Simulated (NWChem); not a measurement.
```tsv
	SMILES	formula	geometry optimised at
A	Cl[Si]Cl	SiCl2, singlet	PBE0-D3(BJ)/def2-TZVP
B	BrBr	Br2	PBE0/def2-SVP
C	[SiH][SiH3]	Si2H4, singlet	PBE0/def2-SVP
D	c1ncc[nH]1	C3H4N2	B3LYP/6-31G* (spherical d)
```

**Question.** Rank by dipole moment, lowest first, as NWChem gives it at PW6B95/def2-TZVP.

**Answer.** B (0.00 D), C (0.31 D), A (0.97 D), D (3.74 D)
